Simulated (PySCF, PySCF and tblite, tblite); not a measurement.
# C₃H₁₁BrSi₂: conformers and averaged spectra

Aim: find the conformers of C₃H₁₁BrSi₂ (`CC(C)[SiH2][SiH2]Br`), weigh them, and average their properties.

Programs: PySCF 2.14.0 with density-fitted response routines of our own, and tblite 0.8.0. All values are computed, except where a source is named. Atoms count from 0 throughout.

### Step 1. The starting structure

17 atoms, charge 0, multiplicity 1; geometry from: MMFF94s geometry.

Bonds of the start (Å): C0–C1 1.54, C0–H6 1.09, C0–H7 1.10, C0–H8 1.09, C1–C2 1.52, C1–H9 1.10, C1–Si3 1.91, C2–H10 1.11, C2–H11 1.09, C2–H12 1.08, Si3–H13 1.48, Si3–H14 1.50, Si3–Si4 2.30, Si4–Br5 2.23, Si4–H15 1.49, Si4–H16 1.48.

### Step 2. GFN2-xTB relaxation, conformer 1

Job settings and geometry (Å):

```
{"job": {"xc": "GFN2-xTB", "basis": "xTB", "kind": "relax"}, "charge": 0, "multiplicity": 1}
C     -1.239400    -1.146500     0.735400
C     -0.950500     0.322700     0.371400
C     -1.346400     0.591000    -1.067100
Si     0.823500     0.872200     0.801600
Si     2.411400    -0.341500    -0.337300
Br     2.389900     0.185700    -2.500000
H     -1.023200    -1.350900     1.784500
H     -2.302100    -1.363100     0.578800
H     -0.659500    -1.842800     0.124400
H     -1.594300     0.938800     1.020800
H     -2.426200     0.390500    -1.214200
H     -1.183000     1.637400    -1.343800
H     -0.810200    -0.035900    -1.765200
H      0.965000     2.320300     0.530800
H      1.016500     0.684100     2.276100
H      3.768700    -0.054700     0.202400
H      2.152600    -1.795200    -0.208300
```

Started as:

```
$ OMP_NUM_THREADS=1 python ens_run.py task.json out
```

The driver reads the study from task.json and runs its stages one after another.

Standard output:

```text
step      E/eV     max force
  0    -533.57842    0.827
  1    -533.60935    0.464
  2    -533.62684    0.311
  3    -533.63878    0.314
  4    -533.65364    0.291
  5    -533.66521    0.256
  6    -533.67142    0.203
  7    -533.67560    0.189
  8    -533.67912    0.189
  9    -533.68216    0.165
 10    -533.68446    0.091
 11    -533.68571    0.082
 12    -533.68644    0.084
 13    -533.68699    0.088
 14    -533.68751    0.069
 15    -533.68797    0.059
 16    -533.68830    0.040
 17    -533.68830    0.040
 18    -533.68843    0.030
 19    -533.68862    0.031
 20    -533.68867    0.030
 21    -533.68880    0.020
 22    -533.68888    0.023
 23    -533.68901    0.031
 24    -533.68915    0.034
 25    -533.68928    0.030
 26    -533.68939    0.024
 27    -533.68949    0.026
 28    -533.68959    0.028
 29    -533.68967    0.020
 30    -533.68973    0.017
 31    -533.68978    0.017
 32    -533.68983    0.023
 33    -533.68989    0.022
 34    -533.68994    0.016
 35    -533.68999    0.018
 36    -533.69004    0.017
 37    -533.69009    0.017
 38    -533.69013    0.017
 39    -533.69018    0.016
 40    -533.69023    0.018
 41    -533.69027    0.015
 42    -533.69031    0.022
 43    -533.69035    0.024
 44    -533.69040    0.019
 45    -533.69044    0.015
 46    -533.69047    0.014
 47    -533.69050    0.015
 48    -533.69053    0.014
 49    -533.69056    0.014
 50    -533.69057    0.013
 51    -533.69058    0.009
 52    -533.69059    0.006
 53    -533.69060    0.007
 54    -533.69060    0.008
 55    -533.69061    0.007
 56    -533.69062    0.005
 57    -533.69062    0.005
 58    -533.69062    0.007
 59    -533.69063    0.007
 60    -533.69063    0.005
 61    -533.69064    0.006
 62    -533.69064    0.008
 63    -533.69065    0.013
 64    -533.69067    0.017
 65    -533.69069    0.015
 66    -533.69070    0.009
 67    -533.69071    0.006
 68    -533.69071    0.007
 69    -533.69072    0.011
 70    -533.69073    0.012
 71    -533.69074    0.010
 72    -533.69075    0.007
 73    -533.69076    0.007
 74    -533.69076    0.007
 75    -533.69077    0.007
 76    -533.69077    0.007
 77    -533.69078    0.006
 78    -533.69079    0.007
 79    -533.69080    0.010
 80    -533.69081    0.013
 81    -533.69083    0.012
 82    -533.69085    0.012
 83    -533.69088    0.014
 84    -533.69091    0.017
 85    -533.69095    0.018
 86    -533.69098    0.016
 87    -533.69102    0.013
 88    -533.69105    0.016
 89    -533.69107    0.016
 90    -533.69110    0.015
 91    -533.69113    0.013
 92    -533.69117    0.013
 93    -533.69120    0.016
 94    -533.69123    0.016
 95    -533.69126    0.013
 96    -533.69128    0.011
 97    -533.69130    0.012
 98    -533.69131    0.008
 99    -533.69132    0.009
100    -533.69134    0.009
101    -533.69136    0.008
102    -533.69137    0.009
103    -533.69138    0.009
104    -533.69139    0.009
105    -533.69142    0.016
106    -533.69145    0.022
107    -533.69149    0.031
108    -533.69154    0.018
109    -533.69158    0.018
110    -533.69165    0.018
111    -533.69174    0.018
112    -533.69184    0.020
113    -533.69186    0.041
114    -533.69195    0.026
115    -533.69201    0.016
116    -533.69207    0.015
117    -533.69217    0.023
118    -533.69224    0.024
119    -533.69231    0.019
120    -533.69238    0.020
121    -533.69248    0.027
122    -533.69262    0.032
123    -533.69279    0.029
124    -533.69289    0.026
125    -533.69297    0.034
126    -533.69307    0.016
127    -533.69311    0.013
128    -533.69320    0.016
129    -533.69325    0.020
130    -533.69332    0.023
131    -533.69339    0.025
132    -533.69346    0.026
133    -533.69353    0.025
134    -533.69362    0.026
135    -533.69376    0.036
136    -533.69394    0.042
137    -533.69414    0.034
138    -533.69413    0.066
139    -533.69445    0.034
140    -533.69458    0.030
141    -533.69489    0.037
142    -533.69500    0.027
143    -533.69515    0.025
144    -533.69524    0.018
145    -533.69533    0.020
146    -533.69541    0.018
147    -533.69547    0.021
148    -533.69552    0.012
149    -533.69555    0.014
150    -533.69559    0.014
151    -533.69563    0.014
152    -533.69566    0.012
153    -533.69569    0.010
154    -533.69571    0.009
155    -533.69572    0.011
156    -533.69574    0.009
157    -533.69574    0.006
158    -533.69575    0.006
159    -533.69576    0.006
160    -533.69577    0.008
161    -533.69577    0.008
162    -533.69578    0.007
163    -533.69578    0.006
164    -533.69579    0.006
165    -533.69579    0.006
166    -533.69580    0.006
167    -533.69580    0.003
```

Wall time 1.3 s (1 thread of Arm Neoverse V1, shared host).

Relaxing gained 0.117 eV and moved the atoms by 0.39 Å on average (rms).

GFN2-xTB relaxation, conformer 2:

Job settings and geometry (Å):

```
{"job": {"xc": "GFN2-xTB", "basis": "xTB", "kind": "relax"}, "charge": 0, "multiplicity": 1}
C      1.011200     1.416400    -0.227700
C      0.762600    -0.013200     0.248900
C      2.061200    -0.840000     0.062900
Si    -0.756700    -0.843200    -0.544100
Si    -2.683800     0.171700     0.220600
Br    -4.475200    -0.785900    -0.680400
H      0.138200     2.063000    -0.028700
H      1.869900     1.868500     0.289000
H      1.204200     1.449600    -1.303500
H      0.566700     0.019800     1.342100
H      2.891300    -0.369400     0.578700
H      1.939500    -1.854800     0.459500
H      2.311900    -0.917800    -0.990900
H     -0.628900    -0.764500    -2.019500
H     -0.761900    -2.281100    -0.151600
H     -2.779200     0.076000     1.706900
H     -2.678000     1.617000    -0.156500
```

Standard output:

```text
step      E/eV     max force
  0    -533.57093    0.869
  1    -533.61112    0.583
  2    -533.63500    0.349
  3    -533.64916    0.368
  4    -533.66669    0.315
  5    -533.67725    0.232
  6    -533.68249    0.172
  7    -533.68563    0.195
  8    -533.68765    0.179
  9    -533.68940    0.117
 10    -533.69089    0.083
 11    -533.69200    0.078
 12    -533.69287    0.096
 13    -533.69361    0.094
 14    -533.69431    0.068
 15    -533.69492    0.065
 16    -533.69538    0.044
 17    -533.69568    0.044
 18    -533.69590    0.034
 19    -533.69590    0.034
 20    -533.69599    0.033
 21    -533.69627    0.032
 22    -533.69638    0.041
 23    -533.69667    0.041
 24    -533.69686    0.040
 25    -533.69705    0.043
 26    -533.69719    0.032
 27    -533.69736    0.033
 28    -533.69754    0.032
 29    -533.69772    0.031
 30    -533.69786    0.034
 31    -533.69799    0.033
 32    -533.69813    0.027
 33    -533.69828    0.027
 34    -533.69840    0.025
 35    -533.69848    0.025
 36    -533.69854    0.023
 37    -533.69863    0.032
 38    -533.69875    0.040
 39    -533.69887    0.032
 40    -533.69895    0.021
 41    -533.69899    0.015
 42    -533.69903    0.017
 43    -533.69907    0.023
 44    -533.69914    0.027
 45    -533.69923    0.028
 46    -533.69933    0.027
 47    -533.69945    0.031
 48    -533.69957    0.026
 49    -533.69969    0.026
 50    -533.69981    0.027
 51    -533.69990    0.021
 52    -533.69998    0.022
 53    -533.70007    0.030
 54    -533.70018    0.030
 55    -533.70028    0.021
 56    -533.70035    0.021
 57    -533.70040    0.018
 58    -533.70045    0.022
 59    -533.70050    0.021
 60    -533.70054    0.015
 61    -533.70058    0.016
 62    -533.70063    0.019
 63    -533.70069    0.033
 64    -533.70077    0.037
 65    -533.70084    0.024
 66    -533.70088    0.016
 67    -533.70092    0.017
 68    -533.70098    0.026
 69    -533.70105    0.029
 70    -533.70112    0.018
 71    -533.70117    0.016
 72    -533.70121    0.017
 73    -533.70126    0.023
 74    -533.70130    0.018
 75    -533.70133    0.015
 76    -533.70137    0.016
 77    -533.70141    0.021
 78    -533.70145    0.021
 79    -533.70149    0.015
 80    -533.70152    0.017
 81    -533.70156    0.026
 82    -533.70165    0.046
 83    -533.70179    0.062
 84    -533.70198    0.054
 85    -533.70214    0.032
 86    -533.70225    0.031
 87    -533.70235    0.038
 88    -533.70247    0.048
 89    -533.70261    0.038
 90    -533.70271    0.022
 91    -533.70277    0.015
 92    -533.70280    0.021
 93    -533.70285    0.023
 94    -533.70288    0.015
 95    -533.70292    0.014
 96    -533.70294    0.014
 97    -533.70297    0.015
 98    -533.70300    0.013
 99    -533.70302    0.012
100    -533.70304    0.010
101    -533.70306    0.010
102    -533.70307    0.012
103    -533.70310    0.017
104    -533.70312    0.015
105    -533.70314    0.011
106    -533.70316    0.010
107    -533.70317    0.012
108    -533.70319    0.012
109    -533.70320    0.008
110    -533.70321    0.008
111    -533.70321    0.009
112    -533.70322    0.013
113    -533.70324    0.014
114    -533.70325    0.008
115    -533.70326    0.008
116    -533.70327    0.010
117    -533.70328    0.015
118    -533.70330    0.015
119    -533.70331    0.010
120    -533.70333    0.010
121    -533.70334    0.012
122    -533.70336    0.011
123    -533.70338    0.011
124    -533.70341    0.010
125    -533.70343    0.008
126    -533.70345    0.011
127    -533.70346    0.010
128    -533.70347    0.006
129    -533.70347    0.005
130    -533.70348    0.006
131    -533.70349    0.007
132    -533.70349    0.007
133    -533.70350    0.008
134    -533.70351    0.007
135    -533.70352    0.007
136    -533.70352    0.006
137    -533.70353    0.007
138    -533.70354    0.007
139    -533.70355    0.007
140    -533.70356    0.007
141    -533.70357    0.011
142    -533.70358    0.011
143    -533.70360    0.007
144    -533.70360    0.007
145    -533.70361    0.008
146    -533.70363    0.009
147    -533.70364    0.010
148    -533.70367    0.012
149    -533.70370    0.017
150    -533.70373    0.021
151    -533.70378    0.019
152    -533.70383    0.019
153    -533.70388    0.022
154    -533.70392    0.022
155    -533.70396    0.019
156    -533.70400    0.021
157    -533.70405    0.020
158    -533.70409    0.021
159    -533.70412    0.015
160    -533.70416    0.015
161    -533.70419    0.015
162    -533.70422    0.011
163    -533.70423    0.009
164    -533.70425    0.009
165    -533.70428    0.012
166    -533.70431    0.011
167    -533.70432    0.007
168    -533.70433    0.007
169    -533.70434    0.006
170    -533.70434    0.006
171    -533.70435    0.006
172    -533.70436    0.006
173    -533.70436    0.005
174    -533.70437    0.005
175    -533.70437    0.004
176    -533.70437    0.004
```

Wall time 1.3 s (1 thread of Arm Neoverse V1, shared host).

Gain 0.133 eV; displacement 0.25 Å root mean square.

### Step 3. GFN2-xTB relaxation, conformer 3

Job settings and geometry (Å):

```
{"job": {"xc": "GFN2-xTB", "basis": "xTB", "kind": "relax"}, "charge": 0, "multiplicity": 1}
C     -1.184700     0.146300     1.417300
C     -1.045900     0.299600    -0.111300
C     -1.312900    -1.053200    -0.781700
Si     0.598000     1.110500    -0.645500
Si     2.400200    -0.203700    -0.025000
Br     4.294600     0.750100    -0.664300
H     -2.194300    -0.212800     1.667600
H     -0.461300    -0.554100     1.837700
H     -1.049400     1.106300     1.928600
H     -1.824400     0.991500    -0.431200
H     -2.326400    -1.413000    -0.527400
H     -1.280500    -0.963200    -1.874600
H     -0.607900    -1.816900    -0.471300
H      0.570000     1.297500    -2.115200
H      0.685900     2.455200    -0.000100
H      2.425900    -0.389600     1.455400
H      2.306000    -1.538400    -0.668900
```

Standard output:

```text
step      E/eV     max force
  0    -533.58802    0.945
  1    -533.62170    0.610
  2    -533.64549    0.334
  3    -533.65691    0.363
  4    -533.67307    0.307
  5    -533.68349    0.252
  6    -533.69037    0.210
  7    -533.69498    0.212
  8    -533.69886    0.212
  9    -533.70216    0.161
 10    -533.70457    0.110
 11    -533.70605    0.066
 12    -533.70694    0.096
 13    -533.70760    0.087
 14    -533.70822    0.070
 15    -533.70873    0.061
 16    -533.70910    0.050
 17    -533.70936    0.053
 18    -533.70953    0.036
 19    -533.70953    0.037
 20    -533.70960    0.026
 21    -533.70975    0.029
 22    -533.70981    0.033
 23    -533.70995    0.035
 24    -533.71005    0.030
 25    -533.71016    0.030
 26    -533.71024    0.023
 27    -533.71032    0.022
 28    -533.71040    0.022
 29    -533.71047    0.019
 30    -533.71052    0.017
 31    -533.71056    0.015
 32    -533.71059    0.013
 33    -533.71062    0.014
 34    -533.71064    0.013
 35    -533.71066    0.010
 36    -533.71068    0.011
 37    -533.71070    0.012
 38    -533.71072    0.013
 39    -533.71073    0.010
 40    -533.71074    0.007
 41    -533.71075    0.006
 42    -533.71075    0.005
 43    -533.71076    0.007
 44    -533.71077    0.007
 45    -533.71078    0.007
 46    -533.71079    0.010
 47    -533.71080    0.010
 48    -533.71082    0.013
 49    -533.71083    0.013
 50    -533.71084    0.009
 51    -533.71085    0.006
 52    -533.71086    0.005
 53    -533.71086    0.006
 54    -533.71087    0.005
 55    -533.71087    0.004
```

It took 0.42 s on 1 thread of Arm Neoverse V1, shared host.

Gain 0.123 eV; displacement 0.07 Å root mean square.

**GFN2-xTB relaxation, conformer 4**

Job settings and geometry (Å):

```
{"job": {"xc": "GFN2-xTB", "basis": "xTB", "kind": "relax"}, "charge": 0, "multiplicity": 1}
C     -1.995300    -0.925800    -0.082900
C     -0.730400    -0.200200     0.368400
C     -1.010600     1.289100     0.539800
Si     0.762000    -0.576100    -0.759800
Si     2.740100     0.030000     0.265400
Br     2.969600     2.234700     0.272600
H     -2.823300    -0.739800     0.618200
H     -2.321300    -0.571300    -1.066000
H     -1.848400    -2.010200    -0.139000
H     -0.475200    -0.602900     1.373600
H     -1.255300     1.760400    -0.428000
H     -1.879600     1.447600     1.203600
H     -0.174600     1.827200     0.983000
H      0.785900    -2.051200    -1.010200
H      0.573300     0.105900    -2.060100
H      2.776000    -0.460100     1.673500
H      3.899900    -0.545300    -0.471100
```

Standard output:

```text
step      E/eV     max force
  0    -533.56805    0.858
  1    -533.60421    0.559
  2    -533.62558    0.319
  3    -533.63624    0.328
  4    -533.65021    0.297
  5    -533.65792    0.210
  6    -533.66190    0.157
  7    -533.66417    0.147
  8    -533.66587    0.140
  9    -533.66756    0.133
 10    -533.66909    0.090
 11    -533.67020    0.094
 12    -533.67097    0.084
 13    -533.67157    0.085
 14    -533.67218    0.076
 15    -533.67282    0.063
 16    -533.67332    0.048
 17    -533.67363    0.040
 18    -533.67380    0.033
 19    -533.67380    0.033
 20    -533.67388    0.030
 21    -533.67413    0.034
 22    -533.67423    0.043
 23    -533.67447    0.044
 24    -533.67462    0.031
 25    -533.67476    0.034
 26    -533.67487    0.029
 27    -533.67501    0.036
 28    -533.67514    0.036
 29    -533.67526    0.023
 30    -533.67535    0.026
 31    -533.67543    0.030
 32    -533.67551    0.024
 33    -533.67559    0.019
 34    -533.67566    0.020
 35    -533.67571    0.020
 36    -533.67576    0.020
 37    -533.67582    0.021
 38    -533.67588    0.026
 39    -533.67595    0.024
 40    -533.67600    0.017
 41    -533.67603    0.013
 42    -533.67605    0.011
 43    -533.67607    0.013
 44    -533.67609    0.015
 45    -533.67612    0.018
 46    -533.67616    0.025
 47    -533.67622    0.030
 48    -533.67631    0.028
 49    -533.67641    0.023
 50    -533.67651    0.021
 51    -533.67660    0.019
 52    -533.67669    0.022
 53    -533.67679    0.028
 54    -533.67690    0.026
 55    -533.67701    0.025
 56    -533.67711    0.023
 57    -533.67720    0.022
 58    -533.67729    0.028
 59    -533.67736    0.025
 60    -533.67742    0.018
 61    -533.67748    0.020
 62    -533.67755    0.027
 63    -533.67768    0.045
 64    -533.67784    0.053
 65    -533.67801    0.041
 66    -533.67816    0.028
 67    -533.67830    0.026
 68    -533.67845    0.030
 69    -533.67859    0.030
 70    -533.67871    0.028
 71    -533.67884    0.027
 72    -533.67902    0.036
 73    -533.67924    0.044
 74    -533.67943    0.038
 75    -533.67957    0.032
 76    -533.67968    0.029
 77    -533.67982    0.043
 78    -533.68000    0.045
 79    -533.68016    0.031
 80    -533.68028    0.040
 81    -533.68042    0.031
 82    -533.68067    0.051
 83    -533.68102    0.060
 84    -533.68158    0.051
 85    -533.68215    0.041
 86    -533.68256    0.039
 87    -533.68284    0.048
 88    -533.68303    0.054
 89    -533.68340    0.049
 90    -533.68371    0.035
 91    -533.68402    0.028
 92    -533.68409    0.031
 93    -533.68426    0.032
 94    -533.68441    0.032
 95    -533.68459    0.033
 96    -533.68472    0.024
 97    -533.68480    0.021
 98    -533.68487    0.017
 99    -533.68494    0.020
100    -533.68502    0.020
101    -533.68509    0.017
102    -533.68514    0.016
103    -533.68519    0.017
104    -533.68525    0.016
105    -533.68531    0.018
106    -533.68536    0.017
107    -533.68540    0.012
108    -533.68542    0.010
109    -533.68543    0.010
110    -533.68545    0.011
111    -533.68546    0.009
112    -533.68547    0.008
113    -533.68548    0.007
114    -533.68549    0.008
115    -533.68550    0.012
116    -533.68552    0.014
117    -533.68555    0.014
118    -533.68557    0.011
119    -533.68559    0.008
120    -533.68560    0.008
121    -533.68561    0.014
122    -533.68563    0.018
123    -533.68565    0.016
124    -533.68567    0.011
125    -533.68569    0.010
126    -533.68571    0.012
127    -533.68572    0.017
128    -533.68574    0.017
129    -533.68577    0.011
130    -533.68579    0.012
131    -533.68582    0.018
132    -533.68585    0.020
133    -533.68588    0.016
134    -533.68591    0.012
135    -533.68593    0.012
136    -533.68595    0.017
137    -533.68598    0.021
138    -533.68601    0.018
139    -533.68603    0.013
140    -533.68605    0.012
141    -533.68607    0.011
142    -533.68609    0.011
143    -533.68612    0.012
144    -533.68613    0.010
145    -533.68615    0.007
146    -533.68616    0.008
147    -533.68617    0.008
148    -533.68618    0.009
149    -533.68619    0.007
150    -533.68620    0.009
151    -533.68622    0.012
152    -533.68623    0.013
153    -533.68626    0.012
154    -533.68627    0.010
155    -533.68629    0.009
156    -533.68630    0.012
157    -533.68632    0.015
158    -533.68634    0.016
159    -533.68636    0.014
160    -533.68638    0.014
161    -533.68641    0.015
162    -533.68643    0.016
163    -533.68647    0.017
164    -533.68651    0.018
165    -533.68655    0.022
166    -533.68659    0.018
167    -533.68663    0.018
168    -533.68666    0.012
169    -533.68670    0.013
170    -533.68672    0.011
171    -533.68674    0.010
172    -533.68675    0.008
173    -533.68677    0.009
174    -533.68678    0.008
175    -533.68680    0.009
176    -533.68680    0.006
177    -533.68681    0.005
178    -533.68682    0.004
179    -533.68682    0.004
180    -533.68682    0.004
```

Wall time 1.4 s (1 thread of Arm Neoverse V1, shared host).

Relaxing gained 0.119 eV and moved the atoms by 0.36 Å on average (rms).

(Continued in part 2 of 4.)
